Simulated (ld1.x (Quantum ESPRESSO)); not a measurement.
# Osmium: generating and testing a PAW potential

Do these settings give a usable potential? It is generated, then checked for transferability, scattering, ghosts and hardness.

Program: ld1.x (Quantum ESPRESSO) 7.5. Reference atom: LDA (PW92), scalar-relativistic, spherical and spin-unpolarised. All values are calculated.

## (1) The atom and the settings

Typed settings, in words:

```
element                 : osmium (Os, Z = 76)
type                    : PAW
frozen core             : [Kr] 4d10 4f14 5s2
valence charge          : 14
reference configuration : 5p6 5d6 6s2 6p0
partial waves           : 6s (bound): rcut 2.35, rcutus 2.65 bohr; 6s channel at -0.15 Ry: rcut 2.35, rcutus 2.65 bohr; 5p (bound): rcut 1.55, rcutus 2.05 bohr; 6p (bound, empty): rcut 1.55, rcutus 2.05 bohr; 5d (bound): rcut 2.00, rcutus 2.55 bohr; 5d channel at 0.4 Ry: rcut 2.00, rcutus 2.55 bohr
local potential         : all-electron potential smoothed inside 1.75 bohr (lloc = -1)
core correction         : a·sin(br)/r model core inside 1.75 bohr
augmentation charge     : BESSEL, radius 1.70 bohr
```

The nodes and maxima of the atom's own shells, from an earlier all-electron run, set the scale for the radii.

All-electron outer shells of the reference configuration (LDA (PW92), scalar-relativistic, ld1.x):

| shell | level (eV) | outermost node (bohr) | outermost maximum (bohr) |
| --- | --- | --- | --- |
| 5s | -91.84 | 0.51 | 0.91 |
| 4f | -52.29 | – | 0.40 |
| 5p | -51.05 | 0.55 | 1.03 |
| 5d | -6.46 | 0.60 | 1.36 |
| 6s | -6.38 | 1.20 | 2.48 |
| 6p | -1.39 | 1.43 | 3.51 |

## (2) The generation run

Input file Os.in:

```
 &input
   title='Os', zed=76., rel=1, dft='PW', iswitch=3,
   config='[Xe] 4f14 5d6 6s2 6p0',
   nld=3, rlderiv=2.90, eminld=-6.0, emaxld=5.0, deld=0.02
 /
 &inputp
   pseudotype=3, lpaw=.true., tm=.true., lloc=-1, rcloc=1.75,
   nlcc=.true., rcore=1.75,
   which_augfun='BESSEL', rmatch_augfun=1.70,
   file_pseudopw='Os.UPF', file_wfcaegen='ae.wfc', file_wfcncgen='nc.wfc', file_beta='beta', file_chi='chi', file_wfcusgen='us.wfc'
 /
6
6S  1  0   2.00   0.00  2.35  2.65  0.0
6S  1  0   0.00  -0.15  2.35  2.65  0.0
5P  2  1   6.00   0.00  1.55  2.05  0.0
6P  3  1   0.00   0.00  1.55  2.05  0.0
5D  3  2   6.00   0.00  2.00  2.55  0.0
5D  3  2   0.00   0.40  2.00  2.55  0.0
 &test
   configts(1)='5p6 5d6 6s2 6p0'
 /
```

Launch:

```console
$ ld1.x < Os.in > Os.out
```

What the program wrote to Os.out (without the banner and most projector matrices):

```text
     Program LD1 v.7.5
     --------------------------- All-electron run ----------------------------

     Os
     scalar relativistic calculation

     atomic number is 76.00
     dft =PW   lsd =0 sic =0 latt =0  beta=0.20 tr2=1.0E-14
     Exchange-correlation= PW
                           (   1   4   0   0   0   0   0)
     mesh =1275 r(mesh) =  98.91557 a.u. xmin = -7.00 dx = 0.01250
     1 Ry =  13.60569312 eV, c = 137.03599908

     n l     nl                  e(Ry)          e(Ha)          e(eV)
     1 0     1S 1( 2.00)     -5425.6566     -2712.8283    -73819.8188
     2 0     2S 1( 2.00)      -945.0196      -472.5098    -12857.6471
     2 1     2P 1( 6.00)      -823.1408      -411.5704    -11199.4012
     3 0     3S 1( 2.00)      -219.8873      -109.9436     -2991.7187
     3 1     3P 1( 6.00)      -184.1091       -92.0546     -2504.9323
     4 0     4S 1( 2.00)       -46.3538       -23.1769      -630.6758
     4 1     4P 1( 6.00)       -34.6153       -17.3076      -470.9645
     3 2     3D 1(10.00)      -144.0872       -72.0436     -1960.4056
     5 0     5S 1( 2.00)        -6.7499        -3.3750       -91.8377
     5 1     5P 1( 6.00)        -3.7524        -1.8762       -51.0547
     4 2     4D 1(10.00)       -20.0447       -10.0223      -272.7214
     4 3     4F 1(14.00)        -3.8436        -1.9218       -52.2952
     5 2     5D 1( 6.00)        -0.4749        -0.2375        -6.4616
     6 0     6S 1( 2.00)        -0.4688        -0.2344        -6.3789
     6 1     6P 1( 0.00)        -0.1024        -0.0512        -1.3928

     final scf error:  6.7E-15 reached in  31 iterations

     Etot =  -34488.030947 Ry,  -17244.015474 Ha, -469233.565486 eV

     Ekin =   38225.054921 Ry,   19112.527460 Ha,  520078.366862 eV
     Encl =  -85499.507597 Ry,  -42749.753799 Ha,-1163280.062535 eV
     Eh   =   13443.101133 Ry,    6721.550566 Ha,  182902.708632 eV
     Exc  =    -656.679404 Ry,    -328.339702 Ha,   -8934.578446 eV

     normalization and overlap integrals

     s(1S/1S) =  1.000000  <r> =   0.0177  <r2> =    0.0004  r(max) =   0.0110
     s(2S/2S) =  1.000000  <r> =   0.0749  <r2> =    0.0066  r(max) =   0.0636
     s(2P/2P) =  1.000000  <r> =   0.0673  <r2> =    0.0055  r(max) =   0.0520
     s(3S/3S) =  1.000000  <r> =   0.1940  <r2> =    0.0431  r(max) =   0.1794
     s(3P/3P) =  1.000000  <r> =   0.1947  <r2> =    0.0439  r(max) =   0.1772
     s(4S/4S) =  1.000000  <r> =   0.4321  <r2> =    0.2107  r(max) =   0.4042
     s(4P/4P) =  1.000000  <r> =   0.4597  <r2> =    0.2404  r(max) =   0.4250
     s(3D/3D) =  1.000000  <r> =   0.1763  <r2> =    0.0364  r(max) =   0.1450
     s(5S/5S) =  1.000000  <r> =   1.0049  <r2> =    1.1342  r(max) =   0.9110
     s(5P/5P) =  1.000000  <r> =   1.1689  <r2> =    1.5487  r(max) =   1.0323
     s(4D/4D) =  1.000000  <r> =   0.4893  <r2> =    0.2771  r(max) =   0.4357
     s(4F/4F) =  1.000000  <r> =   0.5565  <r2> =    0.3822  r(max) =   0.4042
     s(5D/5D) =  1.000000  <r> =   1.8167  <r2> =    3.9959  r(max) =   1.3590
     s(6S/6S) =  1.000000  <r> =   2.9635  <r2> =   10.0486  r(max) =   2.4763
     s(6P/6P) =  1.000000  <r> =   4.5319  <r2> =   24.2427  r(max) =   3.5140

     ------------------------ End of All-electron run ------------------------

     --------------------- Generating PAW atomic setup --------------------

      Generating local potential from pseudized AE potential:
      Matching radius rcloc =   1.7500

      Local pseudo, rcloc= 1.767 Estimated cut-off energy=     8.08 Ry

      Computing core charge for nlcc:

       r > 1.77 : true rho core
       r < 1.77 : rho core = a sin(br)/r    a=   0.63  b=   1.59

      Integrated core pseudo-charge :   0.83
      Wfc-us  6S rcutus= 2.636  Estimated cut-off energy=     6.55 Ry
      Wfc-us  6S rcutus= 2.636  Estimated cut-off energy=     7.07 Ry
      Wfc-us  5P rcutus= 2.053  Estimated cut-off energy=    20.75 Ry
      Wfc-us  6P rcutus= 2.053  Estimated cut-off energy=    38.73 Ry
      Wfc-us  5D rcutus= 2.571  Estimated cut-off energy=    17.85 Ry
      Wfc-us  5D rcutus= 2.571  Estimated cut-off energy=    29.92 Ry

     Required augmentation: BESSEL   radius:    1.700000
     Suggested rho cutoff for augmentation:  34.28 Ry

     Estimated PAW energy = -764.197725 Ryd

     The PAW screened D coefficients
     1.58029     1.29093     0.00000     0.00000     0.00000     0.00000
     1.29093     1.05517     0.00000     0.00000     0.00000     0.00000
     0.00000     0.00000    -1.21721     0.97689     0.00000     0.00000
     0.00000     0.00000     0.97689     0.39168     0.00000     0.00000
     0.00000     0.00000     0.00000     0.00000    -0.36142    -0.02401
     0.00000     0.00000     0.00000     0.00000    -0.02401    -0.11330

     The PAW descreened D coefficients (US)
    -0.45409    -0.36720     0.00000     0.00000     0.00000     0.00000
    -0.36720    -0.29661     0.00000     0.00000     0.00000     0.00000
     0.00000     0.00000     3.06366    -0.78402     0.00000     0.00000
     0.00000     0.00000    -0.78402    -1.47114     0.00000     0.00000
     0.00000     0.00000     0.00000     0.00000     4.10778     1.39942
     0.00000     0.00000     0.00000     0.00000     1.39942    -0.53509

     ------------------- End of pseudopotential generation -------------------

     [... the all-electron block is printed once more ...]


     Computing logarithmic derivative in   2.89515
     Computing logarithmic derivative in   2.89515
     Computing the partial wave expansion
     R is outside the sphere for l=    0 j= 0.00
     R is outside the sphere for l=    0 j= 0.00
     R is outside the sphere for l=    1 j= 0.00
     R is outside the sphere for l=    1 j= 0.00
     R is outside the sphere for l=    2 j= 0.00
     R is outside the sphere for l=    2 j= 0.00

     ---------------------- Testing the pseudopotential ----------------------

     Os
     scalar relativistic calculation

     atomic number is 76.00   valence charge is 14.00
     dft = SLA  PW   NOGX NOGC   lsd =0 sic =0 latt =0  beta=0.20 tr2=1.0E-14
     mesh =1275 r(mesh) =  98.91557 xmin = -7.00 dx = 0.01250

     n l     nl             e AE (Ry)        e PS (Ry)    De AE-PS (Ry)
     2 1     5P   1( 6.00)       -3.75245       -3.75245       -0.00000
     3 2     5D   1( 6.00)       -0.47492       -0.47492        0.00000
     1 0     6S   1( 2.00)       -0.46884       -0.46885        0.00000
     3 1     6P   1( 0.00)       -0.10237       -0.10237       -0.00000

     eps = 3.2E-15  iter =  6

     Etot =  -34488.030947 Ry,  -17244.015474 Ha, -469233.565486 eV
     Etotps =  -764.197723 Ry,    -382.098861 Ha,  -10397.439704 eV

     Ekin =     251.140693 Ry,     125.570346 Ha,    3416.943194 eV
     Encl =    -466.505122 Ry,    -233.252561 Ha,   -6347.125534 eV
     Ehrt =     107.846112 Ry,      53.923056 Ha,    1467.321107 eV
     Ecxc =    -656.679405 Ry,    -328.339703 Ha,   -8934.578470 eV
     (Ecc =      -0.466607 Ry,      -0.233304 Ha,      -6.348517 eV)

     ---------------------- End of pseudopotential test ----------------------
```

It took 2.4 s on 1 thread of Intel Xeon 6975P-C, shared host. This counts the later configuration tests of the new file too.

All-electron and pseudo partial waves u(r) = r·R(r), from the program's wave files:

| r (bohr) | 6p AE | 6p PS | 6s AE | 6s PS |
| --- | --- | --- | --- | --- |
| 0.132 | 0.0818 | 0.0368 | -0.1324 | 0.0494 |
| 0.265 | -0.0636 | 0.1385 | 0.1208 | 0.0991 |
| 0.398 | -0.1129 | 0.2784 | 0.1598 | 0.1485 |
| 0.530 | -0.0062 | 0.4190 | -0.0630 | 0.1973 |
| 0.663 | 0.1147 | 0.5269 | -0.2518 | 0.2459 |
| 0.795 | 0.1861 | 0.5749 | -0.3126 | 0.2934 |
| 0.928 | 0.2027 | 0.5538 | -0.2647 | 0.3403 |
| 1.060 | 0.1772 | 0.4706 | -0.1525 | 0.3854 |
| 1.193 | 0.1248 | 0.3441 | -0.0117 | 0.4290 |
| 1.325 | 0.0590 | 0.2015 | 0.1304 | 0.4701 |
| 1.458 | -0.0125 | 0.0641 | 0.2616 | 0.5087 |
| 1.590 | -0.0829 | -0.0510 | 0.3734 | 0.5438 |
| 1.723 | -0.1498 | -0.1413 | 0.4651 | 0.5753 |
| 1.855 | -0.2106 | -0.2097 | 0.5357 | 0.6022 |
| 1.988 | -0.2652 | -0.2653 | 0.5882 | 0.6246 |
| 2.120 | -0.3129 | -0.3129 | 0.6240 | 0.6415 |
| 2.252 | -0.3540 | -0.3540 | 0.6460 | 0.6529 |
| 2.385 | -0.3893 | -0.3893 | 0.6566 | 0.6584 |
| 2.518 | -0.4188 | -0.4188 | 0.6576 | 0.6578 |
| 2.650 | -0.4429 | -0.4429 | 0.6510 | 0.6510 |
| 2.782 | -0.4624 | -0.4624 | 0.6385 | 0.6385 |
| 2.915 | -0.4778 | -0.4778 | 0.6213 | 0.6213 |
| 3.048 | -0.4893 | -0.4893 | 0.6005 | 0.6005 |
| 3.180 | -0.4975 | -0.4975 | 0.5774 | 0.5774 |
| 3.312 | -0.5026 | -0.5026 | 0.5524 | 0.5524 |
| 3.445 | -0.5052 | -0.5052 | 0.5262 | 0.5262 |

## (3) Transferability test

Input file Os.test.in:

```
 &input
   title='Os', zed=76., rel=1, dft='PW', iswitch=2,
   config='[Xe] 4f14 5d6 6s2 6p0'
 /
 &test
   file_pseudo='Os.UPF', nconf=10,
   configts(1)='5p6 5d6 6s2 6p0',
   configts(2)='5p6 5d6 6s1 6p0',
   configts(3)='5p6 5d6 6s0 6p0',
   configts(4)='5p6 5d5 6s0 6p0',
   configts(5)='5p6 5d6 6s1.5 6p0',
   configts(6)='5p6 5d4 6s0 6p0',
   configts(7)='5p6 5d6.5 6s1.5 6p0',
   configts(8)='5p6 5d5 6s2 6p1',
   configts(9)='5p6 5d6 6s2 6p0', lsdts(9)=1,
   configts(10)='5p6 5d6 6s1 6p0', lsdts(10)=1
 /
```

Launch:

```console
$ ld1.x < Os.test.in > Os.test.out
```

Os.test.out, the pseudopotential blocks, each with the warnings that came before it, shortened:

```text
     ---------------------- Testing the pseudopotential ----------------------

     Os
     scalar relativistic calculation

     atomic number is 76.00   valence charge is 14.00
     dft =SLA  PW   NOGX NOGC   lsd =0 sic =0 latt =0  beta=0.20 tr2=1.0E-14
     mesh =1275 r(mesh) =  98.91557 xmin = -7.00 dx = 0.01250

     n l     nl             e AE (Ry)        e PS (Ry)    De AE-PS (Ry)
     2 1     5P   1( 6.00)       -3.75245       -3.75245       -0.00000
     3 2     5D   1( 6.00)       -0.47492       -0.47492        0.00000
     1 0     6S   1( 2.00)       -0.46884       -0.46885        0.00000
     3 1     6P   1( 0.00)       -0.10237       -0.10237       -0.00000

     eps = 3.2E-15  iter =  6

     Etot =  -34488.030947 Ry,  -17244.015474 Ha, -469233.565484 eV
     Etotps =  -764.197723 Ry,    -382.098861 Ha,  -10397.439704 eV

     Ekin =     251.140693 Ry,     125.570346 Ha,    3416.943199 eV
     Encl =    -466.505123 Ry,    -233.252561 Ha,   -6347.125539 eV
     Ehrt =     107.846112 Ry,      53.923056 Ha,    1467.321107 eV
     Ecxc =    -656.679405 Ry,    -328.339703 Ha,   -8934.578470 eV
     (Ecc =      -0.466607 Ry,      -0.233304 Ha,      -6.348517 eV)

     ---------------------- End of pseudopotential test ----------------------

     BEWARE! Errors in PS-KS equations
     Warning: n=1, l=0 expected 0 nodes, found 3
     Warning: n=2, l=1 expected 0 nodes, found 1
     Warning: n=3, l=1 expected 1 nodes, found 3
     ---------------------- Testing the pseudopotential ----------------------

     Os
     [...]
     n l     nl             e AE (Ry)        e PS (Ry)    De AE-PS (Ry)
     2 1     5P   1( 6.00)       -4.35031       -4.21616       -0.13415  !
     3 2     5D   1( 6.00)       -1.05852       -1.08309        0.02458  !
     1 0     6S   1( 1.00)       -0.98983       -0.92075       -0.06908  !
     3 1     6P   1( 0.00)       -0.53660       -0.53660        0.00000

     eps = 1.2E-17  iter = 34

     Etot =  -34487.306565 Ry,  -17243.653282 Ha, -469223.709760 eV
     Etotps =  -665.599809 Ry,    -332.799905 Ha,   -9055.946748 eV
     dEtot_ae =       0.724382 Ry
     dEtot_ps =      98.597914 Ry,   Delta E=     -97.873531 Ry

     [...]
     ---------------------- End of pseudopotential test ----------------------
```

9 tests gave no usable energy difference (5p6 5d6 6s1 6p0; 5p6 5d6 6s0 6p0; 5p6 5d5 6s0 6p0; 5p6 5d6 6s1.5 6p0; others); the test run stopped with "negative rho".

## (4) Logarithmic derivatives

Taken from the files of the generation run. The phase is arctan(r·u′/u) with u = r·R, unwrapped, with energies in Ry. A pole is an energy at which the radial function vanishes at the test radius. The pseudo phase is shifted by a multiple of π to meet the all-electron one at the reference energy. Levels narrower than the energy grid can be missing from the poles. Left out: p, d, where the overlap operator is not positive , so their phases aren't trusted. The last column is the largest difference on the grid between −1 and +1 Ry.

| channel | radius (bohr) | reference (Ry) | poles AE | poles PS | window around the reference with phases within 0.05 rad (Ry) | largest difference near zero (rad) |
| --- | --- | --- | --- | --- | --- | --- |
| s | 2.90 | -0.47 | 1.01 | -5.87, 1.01 | -5.9 to 3.4 | 0.000 |

Phases (rad) along the scan:

| E (Ry) | s AE | s PS |
| --- | --- | --- |
| -6.00 | 1.419 | 4.557 |
| -5.48 | 1.410 | 1.410 |
| -4.96 | 1.399 | 1.399 |
| -4.44 | 1.387 | 1.387 |
| -3.92 | 1.371 | 1.371 |
| -3.40 | 1.350 | 1.350 |
| -2.88 | 1.321 | 1.321 |
| -2.36 | 1.278 | 1.278 |
| -1.84 | 1.202 | 1.202 |
| -1.32 | 1.036 | 1.036 |
| -0.80 | 0.434 | 0.434 |
| -0.28 | -0.967 | -0.967 |
| 0.24 | -1.388 | -1.388 |
| 0.76 | -1.529 | -1.529 |
| 1.28 | -1.607 | -1.608 |
| 1.80 | -1.668 | -1.669 |
| 2.32 | -1.729 | -1.733 |
| 2.84 | -1.810 | -1.820 |
| 3.36 | -1.950 | -1.990 |
| 3.88 | -2.314 | -2.550 |
| 4.40 | -3.464 | -3.946 |
| 4.92 | -4.226 | -4.408 |

## (5) Cutoff and ghost test in a Bessel basis

A separate test, outside the generator: the pseudo-atom's Hamiltonian at the reference potential is diagonalised in spherical Bessel functions j_l(qr) that vanish at 20 bohr, with q² up to the cutoff.

No cutoffs are read. The overlap operator is not positive in p, d (lowest eigenvalue -1.125), so the test is not defined there. Ghost test: ghost state, bound below the all-electron valence or empty levels of the same l: s at -79.5 eV (p, d not tested).

## (6) Outcome

```
                                                quantity                        value
                                                 cutoffs               not determined
                                            bound ghosts               s at -79.50 eV
                                     configuration tests  no usable energy difference
largest phase difference near zero energy, channels read                    0.000 rad
         lowest eigenvalue of the overlap (Bessel basis)                   -1.125 (d)
```

What this shows: A bound ghost (s) makes it unfit for use: electrons can fall into a state that the atom doesn't have. The overlap operator is not positive definite in p, d, so a plane-wave run would break down once the basis is large enough. No cutoffs are read. Near zero energy the phases of the channels with partial waves that could be evaluated agree within 0.001 rad. The pseudo curves have a pole with no partner nearby in the atom's: s at -5.87 Ry. Note that the frozen 4f shell (-52 eV) lies hardly deeper, if at all, than the valence 5p shell (-51 eV). These are tests on the free atom; a crystal test is still owed.
